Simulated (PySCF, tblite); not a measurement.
# C₄H₉F₃GeO: geometry, infrared bands and NMR shifts

Wanted: the infrared bands and NMR shifts of C₄H₉F₃GeO (`C[C@H](C[O][GeH3])C(F)(F)F`), by calculation.

The runs use tblite 0.8.0 and PySCF 2.14.0, with density-fitted response routines of our own; the level of theory stands in each step. All values are computed, except where a source is named. Atoms count from 0, in the outputs and in this text.

## 1. The starting structure

18 atoms, charge 0, multiplicity 1; geometry from: force field or distance geometry start.

Bonds of the start (Å): C0–C1 1.52, C1–C2 1.54, C2–O3 1.40, O3–Ge4 1.78, C1–C5 1.49, C5–F6 1.39, C5–F7 1.37, C5–F8 1.40, C0–H9 1.13, C0–H10 1.09, C0–H11 1.10, C1–H12 1.14, C2–H13 1.10, C2–H14 1.12, Ge4–H15 1.56, Ge4–H16 1.55, Ge4–H17 1.54.

## 2. Optimising the geometry with GFN2-xTB

What the job is given:

```
{"job": {"kind": "relax", "xc": "GFN2-xTB", "basis": "xTB"}, "charge": 0, "multiplicity": 1}
C     -1.195800     1.380200     0.907400
C     -1.094000    -0.118700     0.648700
C      0.400100    -0.479100     0.560000
O      1.035600     0.198400    -0.484200
Ge     2.768000    -0.204000    -0.607100
C     -1.835800    -0.518100    -0.582300
F     -3.187200    -0.201000    -0.482600
F     -1.315100     0.159400    -1.659400
F     -1.671000    -1.884200    -0.860400
H     -2.013500     1.612500     1.655000
H     -1.463800     1.837300    -0.048700
H     -0.231700     1.673800     1.339300
H     -1.504800    -0.667500     1.556400
H      0.941200    -0.323600     1.503300
H      0.486400    -1.566600     0.325600
H      3.386100     0.822400    -1.606700
H      3.019200    -1.598000    -1.236700
H      3.467500    -0.116900     0.765400
```

Command:

```sh
$ OMP_NUM_THREADS=1 python probes_run.py task.json out
```

The driver reads the jobs from task.json and runs them one after another.

What it wrote:

```text
step      E/eV     max force
  0    -907.46802    2.313
  1    -907.76622    1.152
  2    -907.89968    0.994
  3    -907.95444    0.442
  4    -907.98623    0.381
  5    -908.00456    0.523
  6    -908.02444    0.375
  7    -908.03566    0.254
  8    -908.04464    0.176
  9    -908.05029    0.252
 10    -908.05468    0.179
 11    -908.05771    0.144
 12    -908.06035    0.125
 13    -908.06311    0.182
 14    -908.06593    0.158
 15    -908.06845    0.111
 16    -908.07063    0.107
 17    -908.07265    0.136
 18    -908.07484    0.138
 19    -908.07752    0.126
 20    -908.08092    0.169
 21    -908.08528    0.189
 22    -908.09048    0.200
 23    -908.09582    0.172
 24    -908.10050    0.130
 25    -908.10424    0.135
 26    -908.10779    0.142
 27    -908.11152    0.152
 28    -908.11534    0.183
 29    -908.11875    0.142
 30    -908.12133    0.100
 31    -908.12334    0.099
 32    -908.12530    0.141
 33    -908.12759    0.222
 34    -908.13074    0.166
 35    -908.13592    0.111
 36    -908.13776    0.112
 37    -908.14062    0.131
 38    -908.14314    0.110
 39    -908.14572    0.110
 40    -908.14830    0.116
 41    -908.15065    0.157
 42    -908.15427    0.141
 43    -908.15789    0.119
 44    -908.16099    0.101
 45    -908.16347    0.128
 46    -908.16602    0.109
 47    -908.16779    0.089
 48    -908.16890    0.088
 49    -908.16948    0.142
 50    -908.17066    0.105
 51    -908.17172    0.074
 52    -908.17309    0.094
 53    -908.17373    0.082
 54    -908.17469    0.075
 55    -908.17546    0.064
 56    -908.17625    0.067
 57    -908.17698    0.069
 58    -908.17789    0.071
 59    -908.17902    0.101
 60    -908.18022    0.114
 61    -908.18114    0.078
 62    -908.18165    0.056
 63    -908.18193    0.040
 64    -908.18214    0.045
 65    -908.18233    0.034
 66    -908.18248    0.028
 67    -908.18257    0.024
 68    -908.18268    0.026
 69    -908.18280    0.023
 70    -908.18295    0.028
 71    -908.18310    0.034
 72    -908.18326    0.036
 73    -908.18343    0.039
 74    -908.18365    0.043
 75    -908.18390    0.041
 76    -908.18413    0.033
 77    -908.18430    0.030
 78    -908.18441    0.023
 79    -908.18449    0.025
 80    -908.18461    0.030
 81    -908.18482    0.056
 82    -908.18519    0.079
 83    -908.18567    0.076
 84    -908.18611    0.047
 85    -908.18648    0.060
 86    -908.18687    0.066
 87    -908.18748    0.096
 88    -908.18829    0.108
 89    -908.18921    0.072
 90    -908.19007    0.073
 91    -908.19081    0.071
 92    -908.19161    0.110
 93    -908.19187    0.149
 94    -908.19381    0.101
 95    -908.19499    0.070
 96    -908.19622    0.203
 97    -908.19737    0.071
 98    -908.19806    0.062
 99    -908.19652    0.385
100    -908.20002    0.056
101    -908.20072    0.046
102    -908.20031    0.277
103    -908.20240    0.066
104    -908.20307    0.067
105    -908.20320    0.400
106    -908.20652    0.157
107    -908.20834    0.135
108    -908.21116    0.436
109    -908.21604    0.143
110    -908.22243    0.114
111    -908.23081    0.349
112    -908.24018    0.125
113    -908.24449    0.144
114    -908.24639    0.138
115    -908.24801    0.111
116    -908.24968    0.075
117    -908.25099    0.101
118    -908.25260    0.085
119    -908.25426    0.097
120    -908.25631    0.111
121    -908.25855    0.141
122    -908.26126    0.146
123    -908.26450    0.173
124    -908.26868    0.149
125    -908.27419    0.130
126    -908.28037    0.157
127    -908.28563    0.206
128    -908.29078    0.230
129    -908.29632    0.278
130    -908.30085    0.363
131    -908.31195    0.254
132    -908.32080    0.272
133    -908.32581    0.260
134    -908.33613    0.198
135    -908.34433    0.167
136    -908.35233    0.158
137    -908.35720    0.124
138    -908.35964    0.107
139    -908.36230    0.103
140    -908.36496    0.087
141    -908.36622    0.084
142    -908.36740    0.084
143    -908.36849    0.075
144    -908.36928    0.059
145    -908.37021    0.059
146    -908.37099    0.066
147    -908.37171    0.071
148    -908.37247    0.064
149    -908.37333    0.055
150    -908.37420    0.068
151    -908.37494    0.076
152    -908.37565    0.077
153    -908.37633    0.064
154    -908.37696    0.053
155    -908.37743    0.049
156    -908.37778    0.039
157    -908.37801    0.041
158    -908.37818    0.036
159    -908.37828    0.020
160    -908.37835    0.020
161    -908.37842    0.024
162    -908.37850    0.023
163    -908.37857    0.023
164    -908.37864    0.020
165    -908.37871    0.025
166    -908.37879    0.023
167    -908.37887    0.018
168    -908.37895    0.021
169    -908.37902    0.020
170    -908.37909    0.022
171    -908.37916    0.018
172    -908.37923    0.018
173    -908.37929    0.018
174    -908.37935    0.019
175    -908.37940    0.020
176    -908.37948    0.021
177    -908.37956    0.024
178    -908.37965    0.023
179    -908.37973    0.021
180    -908.37979    0.018
181    -908.37984    0.015
182    -908.37987    0.013
183    -908.37991    0.014
184    -908.37994    0.013
185    -908.37997    0.010
186    -908.37998    0.007
```

Relaxation path: (not every step is listed)

| step | energy from step 0 (eV) | largest force (eV/Å) |
| --- | --- | --- |
| 0 | 0.0000 | 2.3133 |
| 1 | -0.2982 | 1.1516 |
| 2 | -0.4317 | 0.9942 |
| 3 | -0.4864 | 0.4425 |
| 4 | -0.5182 | 0.3809 |
| 5 | -0.5365 | 0.5226 |
| 6 | -0.5564 | 0.3748 |
| 7 | -0.5676 | 0.2542 |
| 8 | -0.5766 | 0.1762 |
| 25 | -0.6362 | 0.1346 |
| 42 | -0.6862 | 0.1408 |
| 59 | -0.7110 | 0.1011 |
| 76 | -0.7161 | 0.0335 |
| 93 | -0.7238 | 0.1491 |
| 110 | -0.7544 | 0.1144 |
| 127 | -0.8176 | 0.2059 |
| 144 | -0.9013 | 0.0594 |
| 161 | -0.9104 | 0.0244 |
| 178 | -0.9116 | 0.0229 |
| 181 | -0.9118 | 0.0151 |
| 182 | -0.9118 | 0.0134 |
| 183 | -0.9119 | 0.0145 |
| 184 | -0.9119 | 0.0132 |
| 185 | -0.9119 | 0.0105 |
| 186 | -0.9120 | 0.0071 |

Distances of close pairs at the start and the end, largest changes first:

| bond | before (Å) | after (Å) | change (Å) |
| --- | --- | --- | --- |
| Ge4–H15 | 1.560 | 1.494 | -0.066 |
| C5–F8 | 1.404 | 1.344 | -0.060 |
| Ge4–H16 | 1.550 | 1.497 | -0.053 |
| C5–F6 | 1.392 | 1.343 | -0.049 |
| Ge4–H17 | 1.543 | 1.498 | -0.045 |
| C0–H9 | 1.132 | 1.088 | -0.044 |
| C1–H12 | 1.137 | 1.095 | -0.042 |
| C5–F7 | 1.375 | 1.345 | -0.030 |

The end geometry stands in the next job.

## 3. Infrared spectrum with GFN2-xTB

What the job is given:

```
{"job": {"kind": "ir", "xc": "GFN2-xTB", "basis": "xTB"}, "charge": 0, "multiplicity": 1}
C     -1.157086     1.387381     0.912473
C     -0.965745    -0.118014     0.752243
C      0.433020    -0.578819     1.205483
O      1.480139     0.103802     0.588226
Ge     2.226946    -0.183886    -0.991701
C     -1.208971    -0.509770    -0.694103
F     -2.498983    -0.379957    -1.042575
F     -0.514224     0.227110    -1.578820
F     -0.881278    -1.788263    -0.947234
H     -2.119911     1.696933     0.512347
H     -0.365378     1.915703     0.385603
H     -1.110514     1.652261     1.964775
H     -1.707603    -0.666700     1.342488
H      0.517969    -0.379514     2.280212
H      0.511431    -1.662005     1.050995
H      1.933286     1.014624    -1.834227
H      1.735779    -1.474301    -1.569421
H      3.682363    -0.250267    -0.643900
```

What it wrote:

```text
mode    cm-1     km/mol
  1      45.1      1.34
  2      62.4      2.95
  3     111.0      5.98
  4     161.7      1.69
  5     192.5      2.42
  6     195.6      1.64
  7     200.7      0.83
  8     228.7      1.31
  9     290.8      2.13
 10     320.6      4.98
 11     387.9     11.64
 12     448.0     59.62
 13     480.5     63.80
 14     516.0     21.28
 15     534.8      9.89
 16     591.1    109.66
 17     603.2     54.77
 18     670.0     11.22
 19     760.0    200.45
 20     768.3     28.23
 21     807.8    194.83
 22     857.1    156.76
 23     916.0      5.02
 24     960.4     14.62
 25     994.8    160.69
 26    1020.2     19.74
 27    1060.8    240.14
 28    1086.3    223.74
 29    1134.9    126.18
 30    1147.2     48.40
 31    1188.9    100.37
 32    1247.0     19.92
 33    1275.4     10.49
 34    1315.2     13.49
 35    1349.7     11.78
 36    1410.5     10.24
 37    1475.6      1.93
 38    1481.8      7.62
 39    1486.7      7.01
 40    1963.2     55.50
 41    2041.8    482.34
 42    2054.4    452.00
 43    2896.4     39.07
 44    2924.4     40.42
 45    2949.3     22.20
 46    3041.8     16.44
 47    3043.6      9.46
 48    3058.2     14.47
```

The strongest bands and the atoms that carry them (share of the mass-weighted mode):

| cm⁻¹ | km/mol | atoms |
| --- | --- | --- |
| 760 | 200.4 | H16 31 %, H15 28 %, H17 19 % |
| 808 | 194.8 | H16 61 %, H17 20 %, H15 15 % |
| 857 | 156.8 | H15 49 %, H17 43 % |
| 995 | 160.7 | C5 29 %, H12 19 %, H11 15 %, F7 12 % |
| 1061 | 240.1 | C5 69 %, F8 14 % |
| 1086 | 223.7 | C5 43 %, H11 11 %, F6 10 % |
| 2042 | 482.3 | H17 67 %, H16 18 %, H15 14 % |
| 2054 | 452.0 | H15 60 %, H16 38 % |

## 4. NMR shieldings: PBE0/pcSseg-1

Settings changed since step 3:

```diff
@@ -1,2 +1,2 @@
-{"job": {"kind": "ir", "xc": "GFN2-xTB", "basis": "xTB"}, "charge": 0, "multiplicity": 1}
+{"job": {"kind": "nmr", "xc": "PBE0", "basis": "pcSseg-1"}, "charge": 0, "multiplicity": 1}
 C     -1.157086     1.387381     0.912473
```

Method: GIAO PBE0/pcSseg-1 NMR shielding, non-relativistic, gas phase.

What it wrote:

```text
coarse grid: 71464 points
cycle   1  E = -2608.2918940040  dE =  5.954e-01  |g| = 1.374e+00  |ddm| = 3.737e+00
cycle   2  E = -2607.9572531138  dE =  3.346e-01  |g| = 1.949e+00  |ddm| = 2.020e+00
cycle   3  E = -2608.5223869589  dE = -5.651e-01  |g| = 2.573e-01  |ddm| = 1.516e+00
cycle   4  E = -2608.5325481067  dE = -1.016e-02  |g| = 9.169e-02  |ddm| = 2.442e-01
cycle   5  E = -2608.5337835930  dE = -1.235e-03  |g| = 2.149e-02  |ddm| = 7.479e-02
cycle   6  E = -2608.5338483754  dE = -6.478e-05  |g| = 5.325e-03  |ddm| = 1.383e-02
cycle   7  E = -2608.5338522428  dE = -3.867e-06  |g| = 7.500e-04  |ddm| = 4.108e-03
final grid: 152240 points
cycle   8  E = -2608.5338682647  dE = -1.668e-07  |g| = 7.772e-04  |ddm| = 2.966e-03
cycle   9  E = -2608.5338682105  dE =  5.420e-08  |g| = 9.753e-04  |ddm| = 1.450e-03
cycle  10  E = -2608.5338683892  dE = -1.787e-07  |g| = 8.137e-05  |ddm| = 7.466e-04
cycle  11  E = -2608.5338683903  dE = -1.119e-09  |g| = 2.248e-05  |ddm| = 7.748e-05
cycle  12  E = -2608.5338683904  dE = -8.367e-11  |g| = 4.790e-06  |ddm| = 1.500e-05
converged SCF energy = -2608.5338683904

GIAO shielding tensors (ppm)
atom      isotropic    diamagn.    paramagn.     s11        s22        s33       span
  0 C      175.541     247.186     -71.645    162.185    176.013    188.425     26.241
  1 C      141.457     253.213    -111.756    132.814    142.459    149.096     16.283
  2 C      117.190     243.005    -125.815     92.998    103.188    155.384     62.386
  3 O      351.365     402.917     -51.552    300.990    361.747    391.357     90.367
  4 Ge    1391.508    2756.306   -1364.798   1271.160   1288.728   1614.636    343.476
  5 C       49.171     242.736    -193.565     42.864     47.258     57.390     14.526
  6 F      253.695     472.622    -218.927    161.830    252.133    347.123    185.294
  7 F      250.923     478.340    -227.416    163.601    270.953    318.216    154.614
  8 F      254.991     476.051    -221.060    161.747    273.951    329.274    167.528
  9 H       30.407      29.177       1.230     25.053     29.123     37.044     11.991
 10 H       29.749      30.644      -0.895     24.931     30.503     33.812      8.880
 11 H       30.785      29.473       1.312     26.201     27.545     38.609     12.408
 12 H       29.797      31.688      -1.891     26.616     27.714     35.060      8.445
 13 H       27.620      29.817      -2.196     22.087     26.928     33.846     11.759
 14 H       27.316      30.801      -3.485     23.099     27.044     31.806      8.708
 15 H       26.736      29.580      -2.845     19.595     23.870     36.741     17.146
 16 H       26.725      29.507      -2.782     19.639     24.834     35.703     16.064
 17 H       26.940      28.421      -1.481     19.482     22.244     39.094     19.612
```

Wall time 1.7 min (1 thread of Arm Neoverse N1, shared host); peak memory 1.1 GiB.

Shifts follow as δ = σ(reference) − σ, with reference shieldings (ppm) from runs at the same level and on the same kind of geometry: ¹H TMS 31.72, ¹³C TMS 186.9, ¹⁹F CFCl3 170.9, ¹⁷O H2O 336.1, ⁷³Ge GeMe4 1331. The references are single molecules in the gas phase, so shifts against H2O, NH3, PH3, H3PO4 or CFCl3 are not on the usual liquid scales and can be off by tens of ppm. Atoms listed in one row are averaged.

| atoms | environment | σ (ppm) | δ (ppm) |
| --- | --- | --- | --- |
| C5 | CF3 carbon | 49.2 | 137.8 |
| C2 | sp3 CH2 bonded to O | 117.2 | 69.7 |
| C1 | sp3 CH | 141.5 | 45.5 |
| C0 | methyl carbon | 175.5 | 11.4 |
| H15, H16, H17 | hydrogen on a germanium bonded to O | 26.80 | 4.92 |
| H14 | hydrogen on an sp3 CH2 bonded to O | 27.32 | 4.40 |
| H13 | hydrogen on an sp3 CH2 bonded to O | 27.62 | 4.10 |
| H12 | hydrogen on an sp3 CH | 29.80 | 1.92 |
| H9, H10, H11 | hydrogen on a methyl carbon | 30.31 | 1.40 |
| O3 | oxygen bonded to C, Ge | 351.4 | -15.3 |
| Ge4 | germanium bonded to O, 3 H | 1392 | -61 |
| F6, F7, F8 | fluorine of a CF3 group | 253.2 | -82.3 |

Charges from the same density, by scheme (e):

| atoms | Mulliken | IAO | Hirshfeld | ESP fit |
| --- | --- | --- | --- | --- |
| C0 | -0.22 | -0.42 | -0.13 | -0.50 |
| C1 | -0.43 | -0.17 | -0.05 | 0.08 |
| C2 | 0.15 | -0.04 | -0.01 | -0.18 |
| O3 | -0.74 | -0.63 | -0.24 | -0.35 |
| Ge4 | 0.52 | 0.73 | 0.37 | 0.41 |
| C5 | 0.83 | 0.80 | 0.26 | 0.43 |
| F6, F7, F8 | -0.27 | -0.28 | -0.08 | -0.17 |

Mayer bond orders: C0–C1 1.01, C1–C2 0.99, C2–O3 0.94, O3–Ge4 0.76, C1–C5 0.98, C5–F6 1.00, C5–F7 0.95, C5–F8 0.98.

The fields below are evaluated on a grid from the run's orbitals.

Frontier orbitals at PBE0/pcSseg-1, with the share of their density that lies nearest to each atom:

| orbital | energy (eV) | lies on |
| --- | --- | --- |
| HOMO | -7.82 | O3 57 %; H15, H17 about 9 % each; C1 9 % |
| LUMO | 0.57 | Ge4 19 %; H15, H16, H17 about 16 % each; O3 13 % |

ELF in a plane through or near 4 of the atoms.

Values, 10 rows by 14 columns:
```
0.00 0.00 0.00 0.00 0.00 0.00 0.00 0.00 0.00 0.00 0.00 0.00 0.00 0.00
0.00 0.00 0.00 0.00 0.00 0.00 0.00 0.00 0.00 0.00 0.00 0.00 0.00 0.00
0.00 0.00 0.00 0.04 0.00 0.12 0.04 0.01 0.00 0.21 0.02 0.00 0.00 0.00
0.00 0.01 0.98 0.99 0.04 0.85 0.72 0.10 0.03 0.91 0.50 0.00 0.00 0.00
0.00 0.04 0.99 0.98 0.19 0.82 0.75 0.51 0.70 0.35 0.04 0.00 0.00 0.00
0.00 0.00 0.16 0.37 0.22 0.28 0.04 0.51 0.38 0.30 0.02 0.00 0.00 0.00
0.00 0.00 0.03 0.91 1.00 0.41 0.04 0.12 0.41 0.32 0.03 0.00 0.00 0.00
0.00 0.00 0.00 0.33 0.86 0.01 0.05 0.14 0.75 0.82 0.17 0.00 0.00 0.00
0.00 0.00 0.00 0.00 0.00 0.00 0.00 0.00 0.36 0.31 0.01 0.00 0.00 0.00
0.00 0.00 0.00 0.00 0.00 0.00 0.00 0.00 0.00 0.00 0.00 0.00 0.00 0.00
```
The map spans 12.5 Å across and 9.6 Å up, centred on the molecule. Atoms in the plane (x, y in Å): C1 (1.1, 0.1), O3 (-1.1, 1.1), C5 (0.7, -1.4), F6 (1.7, -2.2).

log10 of the density (e/Å³) in the same plane.

Ten even steps from ' ' (-4.0) to '@' (1.4):
```
                                                        
                                                        
                                                        
                    ....................                
      ....::::::::----==----------------::..            
    ..::::--------==++++++==============--::            
    ..--==++++++==++######**++++++++++++==::..          
  ..::==++******++**%%@@%%##**++++****++==--..          
  ..::==++**********##%%%%##**######**++==--::          
  ..::--++++**##%%######******######**++==--..          
    ..--==++****####**++++++**######**==--::..          
    ..::--==++**##**++++++++######**++==--::..          
      ..::==++**##**++==++**##@@##****++--::            
      ..::--==++++++====++**##%%##%%##++==::            
        ..::----==----==++++****##@@%%**==::            
          ..::::::::::--==++++++**####++==::            
              ......  ..::----==++++++==::              
                          ....::------::                
                                                        
                                                        
```
The map spans 12.5 Å across and 9.6 Å up, centred on the molecule. Atoms in the plane (x, y in Å): C1 (1.1, 0.1), O3 (-1.1, 1.1), C5 (0.7, -1.4), F6 (1.7, -2.2).

On the surface of density 0.002 e/bohr³ the electrostatic potential runs from -1.26 V near O3 to 1.14 V near H15.

## 5. Outcome

| quantity | value |
| --- | --- |
| strongest single infrared mode (GFN2-xTB) | 2042 cm⁻¹, 482 km/mol |
| zero-point energy (GFN2-xTB) | 76.9 kcal/mol |
| ¹³C shifts against TMS (PBE0/pcSseg-1) | 137.8, 69.7, 45.5, 11.4 ppm |
| ¹H shifts against TMS (PBE0/pcSseg-1, means over atoms taken as alike) | 4.92, 4.40, 4.10, 1.92, 1.40 ppm |
| ¹⁷O shifts against H2O (PBE0/pcSseg-1) | -15.3 ppm |
| ⁷³Ge shifts against GeMe4 (PBE0/pcSseg-1) | -61 ppm |
| ¹⁹F shifts against CFCl3 (PBE0/pcSseg-1, means over atoms taken as alike) | -82.3 ppm |
| surface potential, least and greatest | -1.26 V and 1.14 V |

The optimisation took 186 steps and gained 0.912 eV; among the close pairs (by a distance rule), Ge4–H15 changed most, from 1.560 to 1.494 Å. No mode is imaginary among the 48: a minimum at this level. The strongest single mode, at 2042 cm⁻¹, moves mainly H17. GFN2-xTB is a fitted tight-binding method: band positions and strengths are rough. Its intensities can rank the bands wrongly. At PBE0/pcSseg-1: The widest tensor belongs to Ge4: span 343 ppm, with a paramagnetic part of -1365 ppm. Spin-orbit coupling is left out, which matters for shieldings and couplings at and beside the heavy atoms.
